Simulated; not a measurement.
# LiTiO2: the cost of one run

Program: an electronic-structure code. Level of theory: DFT PBE, scalar-relativistic, plane waves, PAW. These are calculated values, not measurements.

1 further run of the same task is left out (it didn't finish).

## 1. The structure to begin with

The structure is hexagonal, space group P-6m2 (No. 187). Conventional cell: a = 3.389 Å, b = 3.389 Å, c = 4.388 Å, α = 90.00°, β = 90.00°, γ = 120.00°. Li (site symmetry -6m2) has 3 O at 1.96 Å and 2 Ti at 2.19 Å as nearest neighbours. Ti (site symmetry -6m2) has 3 O at 1.96 Å and 2 Li at 2.19 Å as nearest neighbours. O (site symmetry -6m2) has 3 Li at 1.96 Å as nearest neighbours. Around O (site symmetry -6m2) lie 3 Ti at 1.96 Å.

Structure file:

```
CELL_PARAMETERS angstrom
3.38946 0.00000 0.00000
-1.69473 2.93536 0.00000
0.00000 0.00000 4.38752
ATOMIC_POSITIONS crystal
Li 0.00000 0.00000 0.00000
Ti 0.00000 0.00000 0.50000
O 0.33333 0.66667 0.00000
O 0.66667 0.33333 0.50000
```

The cell is invented: random cell by space group and Wyckoff sites (P-6m2, No. 187). Lengths come from tabulated atomic sizes and are only a guess.

## 2. A first look at the guess

input.yaml reads:

```yaml
crystal:
  lattice:
    - [3.3894627, 0.0, 0.0]
    - [-1.69473135, 2.9353608, 0.0]
    - [0.0, 0.0, 4.38751966]
  atoms:
    - { symbol: Li, position: [0.0, 0.0, 0.0] }
    - { symbol: Ti, position: [0.0, 0.0, 0.5], spin: 1.0 }
    - { symbol: O, position: [0.33333333, 0.66666667, 0.0] }
    - { symbol: O, position: [0.66666667, 0.33333333, 0.5] }
basis:
  ecutwfc: 420
kpoints:
  mp_grid: { grid: [6, 6, 4] }
hamiltonian:
  xc: pbe
scf:
  occupations: { method: gaussian, width: 0.1 }
  lower_state_search: "off"
output:
  forces: true
  stress: true
  eigenvalues: true
  populations: true
magnetization:
  spin_polarized: true
```

Command:

```sh
$ dft run input.yaml --threads 1 --pin off --max-ram 2560MiB --backend cpu --events-out ev --progress --plain --runs-dir out
```

Q: Estimate wall time and peak memory on 1 thread of Intel Xeon Platinum 8259CL at 2.50GHz (Skylake/Cascade Lake), shared host.

About 6.2 s, with a peak of 0.37 GiB.
